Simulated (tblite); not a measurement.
# BSiH4O2F (SMILES OB(F)O[SiH3]): GFN2-xTB

Aim: the vertical ionisation energy of BSiH4O2F at GFN2-xTB, from 2 runs. 

Program for the calculation: tblite 0.8.0.

31 further runs of the same task are left out: 31 set aside as unsound or not needed.

### 1 The molecule

BSiH4O2F has 9 atoms, charge 0, and is taken as a singlet. As SMILES, `OB(F)O[SiH3]`. Geometry: relaxed at PBE0-D4/def2-TZVP. This is one conformer, not always the lowest.

Bond lengths: O1–B2 1.359 Å, B2–F3 1.334 Å, B2–O4 1.348 Å, O4–Si5 1.655 Å, O1–H6 0.960 Å, Si5–H7 1.480 Å, Si5–H8 1.484 Å, Si5–H9 1.484 Å. Some angles: O1–B2–F3 120.0°, O1–B2–O4 121.1°, F3–B2–O4 118.9°, B2–O4–Si5 131.9°, B2–O1–H6 113.4°, O4–Si5–H7 106.4°, O4–Si5–H8 110.2°, O4–Si5–H9 110.2°, H7–Si5–H8 110.1°, H7–Si5–H9 110.1°.

### 2 Energy and gradient at GFN2-xTB

Contents of calc.py:

```python
import json
import numpy as np
from tblite.interface import Calculator

symbols = ["O", "B", "F", "O", "Si", "H", "H", "H", "H"]
numbers = np.array([8, 5, 9, 8, 14, 1, 1, 1, 1])
positions = np.array([  # bohr
    [-3.050207, 1.052011, 0.744552],
    [-0.747198, 2.186602, 0.666506],
    [-0.524021, 4.631341, 1.243251],
    [1.339627, 0.882313, 0.011716],
    [1.765382, -2.106856, -0.803134],
    [-4.388889, 2.172996, 1.236070],
    [4.501139, -2.407322, -1.305612],
    [0.291963, -2.697773, -3.113891],
    [0.979256, -3.800239, 1.288415],
])

calculator = Calculator("GFN2-xTB", numbers, positions, charge=0, uhf=0)
calculator.set("verbosity", 0)
calculator.set("accuracy", 0.1)
calculator.add("spin-polarization", 1.0)
result = calculator.singlepoint()

print(f"total energy: {result.get('energy') * 27.211386:.8f} eV")
eps = np.atleast_2d(result.get("orbital-energies")) * 27.211386
occ = np.atleast_2d(result.get("orbital-occupations"))
filled = occ.sum(axis=0) if eps.shape[0] == 1 else occ[0]
homo = np.nonzero(filled > 0.5)[0].max()
print("  MO   occupation   energy/eV")
for i in range(max(0, homo - 4), min(eps.shape[1], homo + 5)):
    print(f"{i + 1:4d} {filled[i]:10.4f} {eps[0, i]:12.4f}")
mu = result.get("dipole") * 2.541746
print(f"dipole: {np.linalg.norm(mu):.4f} D, components " + " ".join(f"{c:.4f}" for c in mu))
q = result.get("charges")
g = result.get("gradient")
print("atom     charge      dE/dx        dE/dy        dE/dz   (Eh/bohr)")
for i, s in enumerate(symbols):
    print(f"{s:<2}{i + 1:<3} {q[i]:9.4f} {g[i, 0]:12.7f} {g[i, 1]:12.7f} {g[i, 2]:12.7f}")
print(f"gradient norm {np.linalg.norm(g):.6f} Eh/bohr")
out = {k: np.asarray(result.get(k)).tolist() for k in ("energy", "gradient", "charges", "dipole", "orbital-energies", "orbital-occupations")}
out.update(symbols=symbols, positions=(positions * 0.529177210903).tolist())
json.dump(out, open("results.json", "w"))
```

Launch:

```sh
$ python calc.py
```

The program printed:

```text
total energy: -491.75302933 eV
  MO   occupation   energy/eV
  11     1.0000     -13.3350
  12     1.0000     -13.2290
  13     1.0000     -13.0920
  14     1.0000     -11.6532
  15     1.0000     -11.6184
  16     0.0000      -5.3372
  17     0.0000      -5.1276
  18     0.0000      -4.7554
  19     0.0000      -4.0886
dipole: 1.6252 D, components -1.4784 -0.6720 0.0651
atom     charge      dE/dx        dE/dy        dE/dz   (Eh/bohr)
O 1     -0.4817   -0.0084704   -0.0112760   -0.0015011
B 2      0.5899   -0.0064108    0.0184062    0.0056323
F 3     -0.3128    0.0006778   -0.0004638   -0.0002276
O 4     -0.4307    0.0105925    0.0034499   -0.0008117
Si5      0.5286   -0.0001365    0.0034117    0.0008706
H 6      0.3261    0.0006595    0.0020711    0.0004189
H 7     -0.0737    0.0067593   -0.0066188   -0.0027156
H 8     -0.0729   -0.0026116   -0.0032378   -0.0058317
H 9     -0.0729   -0.0010597   -0.0057426    0.0041658
gradient norm 0.030906 Eh/bohr
```

Run time: 0.26 s. Hardware: 1 thread of Intel Xeon at 2.50GHz (Skylake/Cascade Lake), shared host.

### 3 The doublet cation, same level

Contents of start.xyz:

```xyz
9

O     -1.614100     0.556700     0.394000
B     -0.395400     1.157100     0.352700
F     -0.277300     2.450800     0.657900
O      0.708900     0.466900     0.006200
Si     0.934200    -1.114900    -0.425000
H     -2.322500     1.149900     0.654100
H      2.381900    -1.273900    -0.690900
H      0.154500    -1.427600    -1.647800
H      0.518200    -2.011000     0.681800
```

Contents of xtb_job.py:

```python
import json
import numpy as np
from ase.io import read
from tblite.ase import TBLite
from ase.units import kcal, mol as mol_
from ase.units import Debye

atoms = read("start.xyz")
start = atoms.get_positions()

atoms.calc = TBLite(
    method="GFN2-xTB",
    charge=1,
    multiplicity=2,
    accuracy=0.1,
    spin_polarization=1.0,
)
print(f"Potential energy: {atoms.get_potential_energy() / (kcal / mol_):.6f} kcal/mol")
print(f"Dipole: {np.linalg.norm(atoms.get_dipole_moment()) / Debye:.4f} D")
for a, q in zip(atoms, atoms.get_charges()):
    print(f"{a.symbol}{a.index + 1} {q:+.4f}")
print("Forces (eV/angstrom):")
for a, F in zip(atoms, atoms.get_forces()):
    print(f"{a.symbol:<2} {F[0]:11.6f} {F[1]:11.6f} {F[2]:11.6f}")
json.dump(dict(energy=atoms.get_potential_energy(), forces=atoms.get_forces().tolist(), dipole=atoms.get_dipole_moment().tolist(), charges=atoms.get_charges().tolist(),
               symbols=atoms.get_chemical_symbols(), start=start.tolist(), final=atoms.positions.tolist()), open("results.json", "w"))
```

Launch:

```sh
$ python xtb_job.py
```

The program printed:

```text
------------------------------------------------------------
  cycle        total energy    energy error   density error
------------------------------------------------------------
      1     -17.20016756310  -1.7292618E+01   2.7530614E-01
      2     -17.50279238738  -3.0262482E-01   1.7439173E-01
      3     -17.52268490583  -1.9892518E-02   1.2109248E-01
      4     -17.46410048457   5.8584421E-02   7.6170510E-02
      5     -17.52581714956  -6.1716665E-02   5.0386224E-02
      6     -17.53233129038  -6.5141408E-03   1.8782881E-02
      7     -17.53156016222   7.7112816E-04   2.0433486E-02
      8     -17.53358282479  -2.0226626E-03   1.1247074E-02
      9     -17.53394173180  -3.5890700E-04   4.7260234E-03
     10     -17.53399913252  -5.7400724E-05   4.0762469E-03
     11     -17.53401749397  -1.8361448E-05   3.0461676E-03
     12     -17.53404437962  -2.6885654E-05   1.3460504E-03
     13     -17.53405693253  -1.2552912E-05   8.7699511E-04
     14     -17.53405577270   1.1598318E-06   6.4375820E-04
     15     -17.53405798533  -2.2126295E-06   1.8679492E-04
     16     -17.53405826732  -2.8198884E-07   8.3716041E-05
     17     -17.53405828296  -1.5636068E-08   6.5846347E-05
     18     -17.53405828138   1.5719301E-09   2.2573717E-05
     19     -17.53405828645  -5.0678537E-09   4.0336514E-06
     20     -17.53405828646  -7.1516126E-12   2.9759529E-06
     21     -17.53405828655  -9.5418784E-11   3.8297204E-07
------------------------------------------------------------

 total:                                   0.024 sec
Potential energy: -11002.787691 kcal/mol
Dipole: 5.4571 D
O1 -0.4313
B2 +0.5810
F3 -0.2199
O4 -0.3121
Si5 +0.5855
H6 +0.3746
H7 +0.1574
H8 +0.1324
H9 +0.1323
Forces (eV/angstrom):
O     1.353044    0.550595   -0.074267
B    -1.277756    0.785791    0.396934
F     0.044756   -0.705522   -0.183375
O     0.278003   -2.203236   -0.594924
Si   -0.372700    1.451262    0.422428
H    -0.248963   -0.054833    0.025114
H     0.270657    0.196921    0.006909
H    -0.052200    0.035231   -0.182243
H     0.005160   -0.056209    0.183424
```

Wall time 1.5 s (1 thread of Intel Xeon at 2.50GHz (Skylake/Cascade Lake), shared host).

### 4 Outcome

Level: GFN2-xTB.

| quantity | value |
| --- | --- |
| singlet BSiH4O2F: total energy | -18.07159 Eh |
| singlet BSiH4O2F: dipole moment | 1.63 D |
| singlet BSiH4O2F: HOMO energy | -11.62 eV |
| singlet BSiH4O2F: LUMO energy | -5.34 eV |
| singlet BSiH4O2F: HOMO–LUMO gap | 6.28 eV |
| singlet BSiH4O2F: largest force on an atom | 1.043 eV/Å |
| doublet cation: total energy | -17.53406 Eh |
| doublet cation: largest force on an atom | 2.299 eV/Å |
| vertical ionisation energy (to the doublet cation) | 14.627 eV |

What this shows: The vertical ionisation energy comes to 14.63 eV (337 kcal/mol). The largest force (singlet BSiH4O2F) is 1.04 eV/Å: the shape isn't a stationary point for this species at this level. No empirical shift is applied, and without it xTB methods put this difference several eV too high. Mulliken charges (singlet BSiH4O2F) run from -0.48 on O1 to +0.59 on B2. Mulliken charges (doublet cation) run from -0.43 on O1 to +0.59 on Si5.
